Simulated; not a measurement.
# Cu3Pt: a closer look at a trial structure, part 3 of 4

The task, for Cu3Pt: compute bands, density of states and charges, tighten the relaxation, test it by its phonons and get its elastic tensor.

DFT PBE, scalar-relativistic, plane waves, PAW.

## Step 7: Phonons on a q mesh

File input.yaml:

```yaml
crystal:
  lattice:
    - [3.7278704269, 0.0, 0.0]
    - [0.0, 3.7278704269, 0.0]
    - [0.0, 0.0, 3.7278704269]
  atoms:
    - { symbol: Cu, position: [0.0, 0.5, 0.5] }
    - { symbol: Cu, position: [0.5, 0.0, 0.5] }
    - { symbol: Cu, position: [0.5, 0.5, 0.0] }
    - { symbol: Pt, position: [0.0, 0.0, 0.0] }
basis:
  ecutwfc: 420
kpoints:
  mp_grid: { grid: [12, 12, 12] }
hamiltonian:
  xc: pbe
scf:
  occupations: { method: fermi_dirac, width: 0.15 }
output:
  eigenvalues: true
phonons:
  method: dfpt
  eigenvectors: true
  qmesh: [2, 2, 2]
  temperatures: { t_max: 1000, t_step: 100 }
  qpath:
    path:
      - [[0.0, 0.0, 0.0], [0.0, 0.5, 0.0], [0.5, 0.5, 0.0], [0.0, 0.0, 0.0], [0.5, 0.5, 0.5], [0.0, 0.5, 0.0]]
      - [[0.5, 0.5, 0.5], [0.5, 0.5, 0.0]]
    npoints: 8
```

Run with:

```bash
> dft run input.yaml --threads 1 --pin off --max-ram 2560MiB --backend cpu --events-out ev --progress --plain --runs-dir out
```

The program printed:

```text
Warning: RAYON_NUM_THREADS=1 ignored (pool sized by the plan → 1); use --threads N
band count auto-derived: 46 (N_el = 75.0; filled up to band 38; 45 by the electrons, moments and atoms)
Engine: dft, aarch64-unknown-linux-gnu
Pseudopotentials: kind: paw
Pseudopotential: Cu, paw, valence charge 19, recommended cutoff 420 eV (normal), Cu.paw
Pseudopotential: Pt, paw, valence charge 18, recommended cutoff 420 eV (normal), Pt.paw
Functional definition: PBE
  parameter kappa = 0.804
  parameter beta = 0.06672455060314922
  exchange = pbe_x(kappa = kappa, mu = beta*pi^2/3)
  correlation = pbe_c(beta = beta)
Crystal: 4 atoms, lattice volume = 51.806 Å³
Basis set: ecut = 420 eV, 1021 PW (Γ), exchange–correlation on 50×50×50 points (8 copies of the dense FFT grid, shifted against one another)
Bands: 46, of which v1, the nominal top of the filled ones, is band 38 counted from 1 (37 counted from 0)
Symmetry: 48 space group operations
k-points: 84 of 1728
Non-local potential: Cu, projectors of the file, l = 0: 3, l = 1: 2, l = 2: 3, l = 3: 1
Non-local potential: Pt, projectors of the file, l = 0: 3, l = 1: 2, l = 2: 2, l = 3: 1
PAW form: soft (Blöchl's): semilocal exchange-correlation on the pseudo side does not see the compensation charge
PAW one-centre angular grid: Cu, 590 points (default); XC on 64 Gauss nodes
PAW one-centre angular grid: Pt, 590 points (default); XC on 64 Gauss nodes
Initial density: superposition of atomic densities (neutral atoms: chi_scale 0, normalization atom), corrected by the library's trained network
Initial wavefunctions: pseudopotential atomic-orbital guess
Functional: x = pbe(κ = 0.804, μ = 0.2195149727645171), c = pbe(β = 0.06672455060314922)
SCF iter   1: F=—  HF=-32399.144722 eV  |F-HF|=—  |Δ(HF+E_count)|=         —  Δρ=2.65e-3  dr2=1.96e-3  ethr=1.77e-3  ⟨swp⟩=5.3  Hψ=12490  notcnv=0  defer=56
preconditioner: auto → Kerker (q_TF=auto, 2.902 Å⁻¹)  [metal: Δε(μ)=0.088 eV  Ē_g=10.366 eV  σ=0.150 eV  W_gap=0.14  n_scr=18 (ndim 8)  ℏωp=33.8 eV  f_vac=0.000  D(μ)=1.66/eV (n_scr^D=18)]
SCF iter   2: F=—  HF=-32399.145748 eV  |F-HF|=—  |Δ(HF+E_count)|=   1.03e-3  Δρ=9.28e-4  dr2=2.16e-4  ethr=2.61e-6  ⟨swp⟩=2.9  Hψ=8998  notcnv=0  defer=57
SCF iter   3: F=—  HF=-32399.145851 eV  |F-HF|=—  |Δ(HF+E_count)|=   1.03e-4  Δρ=5.90e-4  dr2=1.27e-4  ethr=2.88e-7  ⟨swp⟩=2.0  Hψ=6071  notcnv=0  defer=57
SCF iter   4: F=—  HF=-32399.145857 eV  |F-HF|=—  |Δ(HF+E_count)|=   6.38e-6  Δρ=1.17e-4  dr2=6.65e-6  ethr=1.70e-7  ⟨swp⟩=2.5  Hψ=5118  notcnv=0  defer=57
SCF iter   5: F=—  HF=-32399.145856 eV  |F-HF|=—  |Δ(HF+E_count)|=   1.34e-6  Δρ=5.35e-5  dr2=1.51e-6  ethr=8.86e-9  ⟨swp⟩=2.1  Hψ=5310  notcnv=0  defer=57
SCF iter   6: F=—  HF=-32399.145856 eV  |F-HF|=—  |Δ(HF+E_count)|=   5.65e-8  Δρ=1.25e-5  dr2=1.33e-7  ethr=2.02e-9  ⟨swp⟩=2.4  Hψ=5249  notcnv=0  defer=57
SCF iter   7: F=—  HF=-32399.145856 eV  |F-HF|=—  |Δ(HF+E_count)|=   1.73e-8  Δρ=4.15e-6  dr2=9.73e-9  ethr=1.78e-10  ⟨swp⟩=2.7  Hψ=6395  notcnv=0  defer=57
SCF iter   8: F=—  HF=-32399.145856 eV  |F-HF|=—  |Δ(HF+E_count)|=   1.72e-9  Δρ=1.31e-6  dr2=1.29e-9  ethr=1.30e-11  ⟨swp⟩=2.0  Hψ=5547  notcnv=0  defer=57
SCF iter   9: F=—  HF=-32399.145856 eV  |F-HF|=—  |Δ(HF+E_count)|=  2.11e-10  Δρ=5.49e-7  dr2=2.26e-10  ethr=1.72e-12  ⟨swp⟩=2.5  Hψ=6281  notcnv=0  defer=57
SCF iter  10: F=-32399.145856 eV  HF=-32399.145856 eV  |F-HF|=1.46e-11  |Δ(HF+E_count)|=  5.82e-11  Δρ=1.07e-7  dr2=5.14e-12  ethr=1.00e-12  ⟨swp⟩=7.8  Hψ=19897  notcnv=0
SCF 1 converged in 10 iterations: F = -32399.145856 eV  dr2 = 5.14e-12
phonons: the bands overlap, so this run is a metal and interpolates without the dipole-dipole term. If the crystal is really an insulator or semiconductor, its LO-TO splitting is missing
NSCF: frozen V_eff on 84 k-points
NSCF: frozen V_eff on 343 k-points
DFPT response loops at q = (0, 0, 0) (fractional): preconditioner auto → Kerker (q_TF=auto, 2.902 Å⁻¹) (partly filled bands, converged f_vac=0.000); β = 1.00, the filter's whole step (`scf.mixing.beta` (0.50) is not read by the response loops under this deck's `scf.mixing.preconditioner`; to damp them name `kerker` or `kerker_dos`, under which they read `scf.mixing.beta`, and type it under 1.00, their step now; both keys bind the ground state too); Broyden in place of MSR1
NSCF: frozen V_eff on 686 k-points
DFPT response loops at q = (0, 0, -0.5) (fractional): mixed as the last ones told, above
phonons.qmesh, q = [0.0000, 0.0000, -0.5000]: its response loops start from zero, take more passes and end by a threshold: the memory limit or budget leaves too little room for the subspace of the ground state's own states beside the solves, or none could be made (phonons.method)
NSCF: frozen V_eff on 686 k-points
DFPT response loops at q = (0, -0.5, -0.5) (fractional): mixed as the last ones told, above
phonons.qmesh, q = [0.0000, -0.5000, -0.5000]: its response loops start from zero, take more passes and end by a threshold: the memory limit or budget leaves too little room for the subspace of the ground state's own states beside the solves, or none could be made (phonons.method)
NSCF: frozen V_eff on 686 k-points
DFPT response loops at q = (-0.5, -0.5, -0.5) (fractional): mixed as the last ones told, above
phonons.qmesh, q = [-0.5000, -0.5000, -0.5000]: its response loops start from zero, take more passes and end by a threshold: the memory limit or budget leaves too little room for the subspace of the ground state's own states beside the solves, or none could be made (phonons.method)
SCF converged after 10 iterations
Free energy (F): -32399.145856 eV
Harris-Foulkes:  -32399.145856 eV  (|F-HF|=1.46e-11)
Internal energy: -32399.015230 eV  (E = F + TS)
E sigma→0 (E₀):  -32399.080543 eV
Entropy (-TS):   -0.130626 eV (-32.656 meV/atom)
Fermi energy:    17.840719 eV
--- Per-component energies (eV) ---
  E_band       = -1213.065256
  E_kinetic    = 1537.148184
  E_local      = -13930.883552  (includes V_loc(G=0)·N_el)
  E_nonlocal   = 1372.717050
  E_hartree    = 6053.030613
  E_xc         = -530.066883
  E_vxc        = -649.014311  (∫ρ·V_xc dr)
  E_paw        = -14445.388701  (= ΣΔE_a)
  E_vpaw       = -1649.094550  (= ΣTr[D̂ρ^β])
  E_aug_tail   = 0.000757  (compensation charges beyond the density's cutoff)
  E_ewald      = -12455.572697
  E_smearing   = -0.130626  (= −TS)
  E_closure    = 0.000000  (closes the sum)
  Σ components = -32399.145856   (vs F -32399.145856, Δ=0.00e0)
--- Band table (eV; the first three rows and the last of 84) ---
  k-point 0: bands = ["-94.3184", "-94.3097", "-94.3097", "-80.0701", "-51.7153", "-51.7153", "-51.7153", "-51.6848", "-51.6848", "-51.6848", "-51.6646", "-51.6646", "-51.6646", "-34.3012", "-34.3012", "-34.3012", "8.7029", "12.4914", "12.4914", "13.3381", "13.3381", "13.3381", "13.5604", "15.1907", "15.1907", "15.1907", "16.0616", "16.0616", "16.5004", "16.6385", "16.6385", "16.6385", "17.1435", "17.1435", "17.6850", "17.6850", "17.6850", "19.6835", "19.6835", "19.6835", "24.8451", "26.4971", "26.4971", "29.3578", "29.3578", "29.3578"]
  k-point 1: bands = ["-94.3182", "-94.3098", "-94.3096", "-80.0700", "-51.7148", "-51.7148", "-51.7144", "-51.6849", "-51.6849", "-51.6848", "-51.6655", "-51.6650", "-51.6650", "-34.3017", "-34.3012", "-34.3012", "8.7891", "12.5306", "12.5321", "13.3626", "13.3674", "13.3674", "13.5827", "15.1631", "15.2120", "15.2120", "16.0384", "16.0695", "16.4792", "16.5517", "16.5517", "16.6385", "17.0901", "17.1141", "17.4761", "17.4761", "17.6818", "19.2436", "20.0030", "20.0030", "25.0820", "26.4148", "26.8667", "29.2940", "29.3391", "29.3391"]
  k-point 2: bands = ["-94.3179", "-94.3101", "-94.3096", "-80.0700", "-51.7134", "-51.7134", "-51.7120", "-51.6853", "-51.6853", "-51.6849", "-51.6681", "-51.6660", "-51.6660", "-34.3031", "-34.3012", "-34.3012", "9.0441", "12.6260", "12.6483", "13.4336", "13.4550", "13.4550", "13.6501", "15.0831", "15.2755", "15.2755", "15.9708", "16.0914", "16.2853", "16.2853", "16.4136", "16.6387", "16.9208", "17.0345", "17.0994", "17.0994", "17.6733", "18.2978", "20.7245", "20.7245", "25.3790", "26.1932", "28.0134", "29.0505", "29.0505", "29.1502"]
  k-point 83: bands = ["-94.3126", "-94.3126", "-94.3126", "-80.0698", "-51.7306", "-51.7100", "-51.7100", "-51.7100", "-51.6674", "-51.6674", "-51.6673", "-51.6673", "-51.6673", "-34.3066", "-34.3066", "-34.3066", "12.3750", "12.3750", "12.3750", "13.0848", "14.8885", "14.8885", "15.1514", "15.1514", "15.1514", "15.2345", "15.2345", "15.2345", "16.5134", "16.5134", "16.5134", "17.0306", "17.0486", "17.0486", "17.0486", "17.2911", "17.2911", "17.4513", "17.4513", "17.4513", "21.4898", "23.1297", "23.1297", "23.1297", "36.5985", "36.5985"]
--- Phonons (Γ-DFPT): 3 representative perturbations + reference (Σ response iterations 11) ---
  ASR residual: 5.590e-4 → 0.000e0 eV/Å²; symmetrization residual: 5.498e-6 eV/Å²
  ASR residual per site (eV/Å²): 2.80e-4 2.80e-4 2.80e-4 5.59e-4
  Γ frequencies (cm⁻¹): 0.00 0.00 0.00 133.97 133.97 133.97 172.62 172.62 172.62 222.69 222.69 222.69
--- Phonons (arbitrary-q DFPT): 4 irreducible q on the 2×2×2 mesh ---
  q = [0.0000, 0.0000, 0.0000] (star 1, of the zone-centre solve; hermiticity 1.05e-6, symmetrization 3.16e-12): 0.00 0.00 0.00 133.97 133.97 133.97 172.62 172.62 172.62 222.69 222.69 222.69
  q = [0.0000, 0.0000, -0.5000] (star 3, 7 solved perturbations in 2107 linear systems a pass and spin channel, the states on 343 of 1728 k-point pairs; hermiticity 2.53e-5, symmetrization 5.62e-13): 82.97 82.97 118.56 118.56 121.27 145.92 180.90 193.07 193.07 194.82 194.82 196.55
  q = [0.0000, -0.5000, -0.5000] (star 3, 7 solved perturbations in 2107 linear systems a pass and spin channel, the states on 343 of 1728 k-point pairs; hermiticity 6.26e-6, symmetrization 2.82e-13): 82.97 82.97 97.45 113.88 139.16 151.17 173.13 179.99 179.99 203.80 203.80 218.08
  q = [-0.5000, -0.5000, -0.5000] (star 1, 3 solved perturbations in 735 linear systems a pass and spin channel, the states on 343 of 1728 k-point pairs; hermiticity 1.52e-5, symmetrization 7.92e-12): 70.40 70.40 70.40 96.34 96.34 139.96 139.96 139.96 202.74 236.38 236.38 236.38
  sum rule: each row above includes the acoustic sum rule's correction from the zone centre's row sums; it moved no ω² by more than (1.10 cm⁻¹)²
  mesh force constants: q→R imaginary residual 1.80e-17; ASR residual 5.590e-4 → 0.000e0 eV/Å²; symmetrization residual 1.066e-14 eV/Å²
  interpolated dispersion: 50 rows × 12 modes
  density of states and harmonic sums: on the 18×18×18 q-mesh, interpolated from the force constants of a 2×2×2 supercell (no non-analytic term)
  largest difference from the sums on the solved wave vectors: F 8.99e-2 eV, S 1.22e-4 and C_V 3.23e-5 eV/K
  zero-point energy: 0.111478 eV/cell   skipped modes (ω ≤ 0): 3   left out of the sums: 4.29e-5 of the cell's modes: C_V's classical limit lies that fraction below 3 k_B per atom; for a crystal, a wire or a layer, F and S can be off by more, and a phonons.interpolated_qmesh denser along its periods is the remedy for the sampling
```

Run time: 57 min. Hardware: 1 thread of Arm Neoverse V1, shared host; peak memory 1.8 GiB.

From phbands.tsv, interpolated from the 2×2×2 mesh, the frequencies at the labelled points (cm⁻¹; i: imaginary):

```
point                                    frequencies
    X  83 83 119 119 121 146 181 193 193 195 195 196
    M   83 83 98 114 139 151 173 180 180 204 204 218
    R     70 70 70 96 96 140 140 140 203 236 236 236
```

Phonon density of states in bins of 10 cm⁻¹:

| bin centre (cm⁻¹) | share of modes (%) |
| --- | --- |
| 5 | 0.0 |
| 15 | 0.1 |
| 25 | 0.2 |
| 35 | 0.4 |
| 45 | 0.7 |
| 55 | 1.2 |
| 65 | 2.1 |
| 75 | 6.8 |
| 85 | 5.0 |
| 95 | 3.2 |
| 105 | 7.9 |
| 115 | 6.3 |
| 125 | 6.1 |
| 135 | 3.0 |
| 145 | 2.9 |
| 155 | 5.8 |
| 165 | 6.6 |
| 175 | 9.3 |
| 185 | 6.3 |
| 195 | 2.3 |
| 205 | 8.4 |
| 215 | 11.1 |
| 225 | 3.7 |
| 235 | 0.9 |

Harmonic thermodynamics from phthermo.tsv, per atom:

```
T (K)  F_vib (meV)  S (k_B)  C_V (k_B)
    0         27.9     0.00       0.00
  100         23.3     1.46       2.05
  200          3.0     3.14       2.70
  300        -29.2     4.27       2.86
  400        -69.7     5.10       2.92
  500       -116.6     5.76       2.95
  600       -168.7     6.30       2.96
  700       -224.9     6.76       2.97
  800       -284.9     7.15       2.98
  900       -348.1     7.50       2.98
 1000       -414.1     7.82       2.99
```

(Continued in part 4 of 4.)
